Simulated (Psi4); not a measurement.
**PBE0/6-31G(d) (spherical functions) run of CHF3O3S (triflic acid)**

Aim: the energy change on altering one bond length of CHF3O3S (triflic acid) at PBE0/6-31G* (spherical functions), from 2 runs. 

The results are computed with Psi4 1.11.

## (1) The structure to begin with

CHF3O3S: 9 atoms, total charge 0, spin state singlet. SMILES: `O=S(=O)(O)C(F)(F)F`. The coordinates come from a PBE0-D4/def2-TZVP relaxation. This is one conformer, not always the lowest.

Bond lengths: O1–S2 1.422 Å, S2–O3 1.414 Å, S2–O4 1.577 Å, S2–C5 1.848 Å, C5–F6 1.327 Å, C5–F7 1.320 Å, C5–F8 1.319 Å, O4–H9 0.968 Å. Some angles: O1–S2–O3 123.8°, O1–S2–O4 109.3°, O1–S2–C5 106.8°, O3–S2–O4 107.4°, O3–S2–C5 107.2°, O4–S2–C5 99.5°, S2–C5–F6 109.4°, S2–C5–F7 108.8°, S2–C5–F8 110.4°, F6–C5–F7 109.4°.

## (2) Energy and forces at PBE0/6-31G(d) (spherical functions)

Input file calc.in:

```
memory 2.2 GB

molecule mol {
  0 1
  O
  S 1 1.421586
  O 2 1.413858 1 123.84682
  O 2 1.577321 3 107.43935 1 -128.88655
  C 2 1.848146 3 107.19936 4 -106.17203
  F 5 1.327355 2 109.35718 3 170.03133
  F 5 1.319766 6 109.40843 2 -119.01938
  F 5 1.319414 7 109.69541 6 119.80667
  H 4 0.968371 2 109.34962 3 156.2232
  symmetry c1
  no_reorient
  no_com
}

set {
  basis 6-31G*
  puream true
  e_convergence 1e-09
  d_convergence 1e-08
  scf_type pk
  dft_radial_points 99
  dft_spherical_points 590
}

energy_value = gradient("pbe0")
```

Started as:

```
$ psi4 calc.in calc.out -n 1
```

calc.out:

```text
[...]
  Running in c1 symmetry.
[...]
  Nuclear repulsion =  572.265535952016535
[...]
  Multiplicity = 1
[...]
  Nalpha       = 37
  Nbeta        = 37
[...]
    Number of basis functions: 118
[...]
   @RKS iter   1:  -960.94814736485716    7.13248e-01   8.37822e-03 ADIIS/DIIS
[...]
   @RKS iter  13:  -961.30011263430697   -2.38742e-12   4.70998e-09 DIIS
[...]
    Orbital Energies [Eh]
    ---------------------
    Doubly Occupied:
       1A    -89.301793     2A    -24.853253     3A    -24.851352
       4A    -24.850841     5A    -19.317908     6A    -19.260175
       7A    -19.257464     8A    -10.522254     9A     -8.246664
      10A     -6.184965    11A     -6.182843    12A     -6.181661
      13A     -1.392898    14A     -1.300238    15A     -1.299584
      16A     -1.234352    17A     -1.121455    18A     -1.093991
      19A     -0.802522    20A     -0.721735    21A     -0.669634
      22A     -0.649656    23A     -0.647459    24A     -0.575128
      25A     -0.539752    26A     -0.517734    27A     -0.513864
      28A     -0.512009    29A     -0.487087    30A     -0.483119
      31A     -0.479379    32A     -0.456976    33A     -0.425327
      34A     -0.399975    35A     -0.381000    36A     -0.361614
[...]
  @RKS Final Energy:  -961.30011263430697
   => Energetics <=
    Nuclear Repulsion Energy =            572.2655359520165348
    One-Electron Energy =               -2466.7795731335845630
    Two-Electron Energy =                1000.0003436720701302
    DFT Exchange-Correlation Energy =     -66.7864191248091146
    Empirical Dispersion Energy =           0.0000000000000000
    VV10 Nonlocal Energy =                  0.0000000000000000
    Total Energy =                       -961.3001126343069700
[...]
 Multipole Moments:
 ------------------------------------------------------------------------------------
     Multipole            Electronic (a.u.)      Nuclear  (a.u.)        Total (a.u.)
 ------------------------------------------------------------------------------------
 L = 1.  Multiply by 2.5417464519 to convert [e a0] to [Debye]
 Dipole X            :         -4.9293632            5.2110581            0.2816949
 Dipole Y            :          2.2682231           -1.1395062            1.1287169
 Dipole Z            :          1.4378507           -1.5130007           -0.0751500
 Magnitude           :                                                    1.1657622
[...]
  -Total Gradient:
     Atom            X                  Y                   Z
    ------   -----------------  -----------------  -----------------
       1       -0.000774950297    -0.000571821507     0.036047031302
       2        0.020186190966    -0.016732187946    -0.008678645473
       3       -0.000787626935     0.030527451266    -0.020640511854
       4       -0.015074651164    -0.010643799061    -0.010709377704
       5       -0.001605397293     0.000319746033     0.000234829419
       6       -0.001537508715    -0.002582519658     0.002074862767
       7        0.002726883148     0.002472207933     0.001623996787
       8       -0.000966479929     0.000478575162    -0.003646294260
       9       -0.002154970817    -0.003322471790     0.003685821362
[...]
```

Run time: 30 s. Hardware: 1 thread of Intel Xeon 6975P-C (Granite Rapids), shared host; peak memory 0.7 GiB.

## (3) The distorted shape at the same level

Input file calc.py:

```python
import psi4

psi4.set_memory(2200000000)
psi4.set_num_threads(1)
psi4.set_output_file('output.dat', False)

geom = psi4.geometry("""
O
S 1 1.421586
O 2 1.413858 1 123.84682
O 2 1.577321 3 107.43935 1 -128.88655
C 2 2.4026 3 107.19936 4 -106.17202
F 5 1.327355 2 109.35718 3 170.03133
F 5 1.319766 6 109.40843 2 -119.01937
F 5 1.319414 7 109.69541 6 119.80667
H 4 0.968371 2 109.34962 3 156.2232
symmetry c1
no_reorient
no_com
""")

options = {'reference': 'rks', 'puream': True, 'e_convergence': 1e-09, 'd_convergence': 1e-08, 'scf_type': 'pk', 'dft_radial_points': 99, 'dft_spherical_points': 590}
psi4.set_options(options)

result, w = psi4.gradient('pbe0/6-31G*', return_wfn=True)
psi4.oeprop(w, 'MULLIKEN_CHARGES', 'QUADRUPOLE', 'LOWDIN_CHARGES', title='PBE0')
print('gradient / Eh bohr^-1')
print(result.np.round(6))
print(f'energy = {w.energy():.10f} Eh')
```

Started as:

```
$ python calc.py
```

output.dat:

```text
[...]
  Running in c1 symmetry.
[...]
  Nuclear repulsion =  532.670568721239988
[...]
  Multiplicity = 1
[...]
  Nalpha       = 37
  Nbeta        = 37
[...]
    Number of basis functions: 118
[...]
   @RKS iter   1:  -960.86778578343217    4.36131e-01   8.52193e-03 ADIIS/DIIS
[...]
   @RKS iter  13:  -961.25035013069100   -1.58025e-11   9.98145e-09 DIIS
[...]
    Orbital Energies [Eh]
    ---------------------
    Doubly Occupied:
       1A    -89.291477     2A    -24.849219     3A    -24.849158
       4A    -24.848475     5A    -19.315560     6A    -19.261583
       7A    -19.259473     8A    -10.522547     9A     -8.236765
      10A     -6.174821    11A     -6.172972    12A     -6.171397
      13A     -1.382585    14A     -1.292707    15A     -1.291625
      16A     -1.226811    17A     -1.117243    18A     -1.090943
      19A     -0.746643    20A     -0.717122    21A     -0.639149
      22A     -0.638960    23A     -0.622890    24A     -0.576705
      25A     -0.534037    26A     -0.529810    27A     -0.510186
      28A     -0.509331    29A     -0.482019    30A     -0.475345
      31A     -0.474703    32A     -0.451783    33A     -0.420589
      34A     -0.398235    35A     -0.379176    36A     -0.360210
[...]
  @RKS Final Energy:  -961.25035013069100
   => Energetics <=
    Nuclear Repulsion Energy =            532.6705687212399880
    One-Electron Energy =               -2388.1632985645592271
    Two-Electron Energy =                 960.9314247299325871
    DFT Exchange-Correlation Energy =     -66.6890450173043234
    Empirical Dispersion Energy =           0.0000000000000000
    VV10 Nonlocal Energy =                  0.0000000000000000
    Total Energy =                       -961.2503501306910039
[...]
  -Total Gradient:
     Atom            X                  Y                   Z
    ------   -----------------  -----------------  -----------------
       1       -0.002727726289    -0.000453201343     0.042341374873
       2        0.073453988691    -0.053349623141    -0.026888174112
       3       -0.002472613288     0.035763970757    -0.024584045141
       4       -0.019756396037    -0.011342307817    -0.012298787029
       5       -0.026659124580     0.016939990401     0.011100283883
       6       -0.006166009433     0.008105889326     0.000821077281
       7       -0.008074343374     0.002849701892     0.001259682283
       8       -0.006404233187     0.005043834983     0.004262600923
       9       -0.001152090545    -0.003596569059     0.003985275454
[...]
 Multipole Moments:
 ------------------------------------------------------------------------------------
     Multipole            Electronic (a.u.)      Nuclear  (a.u.)        Total (a.u.)
 ------------------------------------------------------------------------------------
 L = 1.  Multiply by 2.5417464519 to convert [e a0] to [Debye]
 Dipole X            :         -5.7541222            6.0699009            0.3157787
 Dipole Y            :          2.8330722           -1.7430708            1.0900014
 Dipole Z            :          1.7330040           -1.8307394           -0.0977354
 Magnitude           :                                                    1.1390221
 L = 2.  Multiply by 1.3450342976 to convert [e a0^2] to [Debye ang]
 Quadrupole XX       :       -485.2290630          452.4236251          -32.8054379
 Quadrupole XY       :        176.7361711         -173.6635086            3.0726624
[...]
  Mulliken Charges: (a.u.)
   Center  Symbol    Alpha    Beta     Spin     Total
       1     O     4.24345  4.24345  0.00000 -0.48689
       2     S     7.43184  7.43184  0.00000  1.13632
       3     O     4.22604  4.22604  0.00000 -0.45207
       4     O     4.31695  4.31695  0.00000 -0.63390
       5     C     2.64544  2.64544  0.00000  0.70913
       6     F     4.63002  4.63002  0.00000 -0.26004
       7     F     4.62220  4.62220  0.00000 -0.24441
       8     F     4.62263  4.62263  0.00000 -0.24526
       9     H     0.26144  0.26144  0.00000  0.47712
   Total alpha = 37.00000, Total beta = 37.00000, Total charge = -0.00000
[...]
```

On the terminal:

```text
gradient / Eh bohr^-1
[[-0.002728 -0.000453  0.042341]
 [ 0.073454 -0.05335  -0.026888]
 [-0.002473  0.035764 -0.024584]
 [-0.019756 -0.011342 -0.012299]
 [-0.026659  0.01694   0.0111  ]
 [-0.006166  0.008106  0.000821]
 [-0.008074  0.00285   0.00126 ]
 [-0.006404  0.005044  0.004263]
 [-0.001152 -0.003597  0.003985]]
energy = -961.2503501307 Eh
```

It took 28 s on 1 thread of Intel Xeon 6975P-C (Granite Rapids), shared host; peak memory 0.7 GiB.

## (4) Results

Level: PBE0/6-31G* (spherical functions).

| quantity | value |
| --- | --- |
| first shape: total energy | -961.30011 Eh |
| first shape: dipole moment | 2.96 D |
| first shape: HOMO energy | -9.72 eV |
| first shape: LUMO energy | 0.86 eV |
| first shape: HOMO–LUMO gap | 10.57 eV |
| first shape: largest force on an atom | 1.895 eV/Å |
| distorted shape: total energy | -961.25035 Eh |
| distorted shape: dipole moment | 2.90 D |
| distorted shape: HOMO energy | -8.39 eV |
| distorted shape: LUMO energy | -2.35 eV |
| distorted shape: HOMO–LUMO gap | 6.04 eV |
| distorted shape: largest force on an atom | 4.869 eV/Å |
| energy change with the S2–C5 bond stretched from 1.848 to 2.403 Å | 1.354 eV |

In words: With the S2–C5 bond stretched from 1.848 to 2.403 Å the energy rises by 1.35 eV (31 kcal/mol). The first shape isn't relaxed at this level, so the change isn't measured from a minimum. The largest force (first shape) is 1.90 eV/Å: the shape isn't a stationary point for this species at this level. 
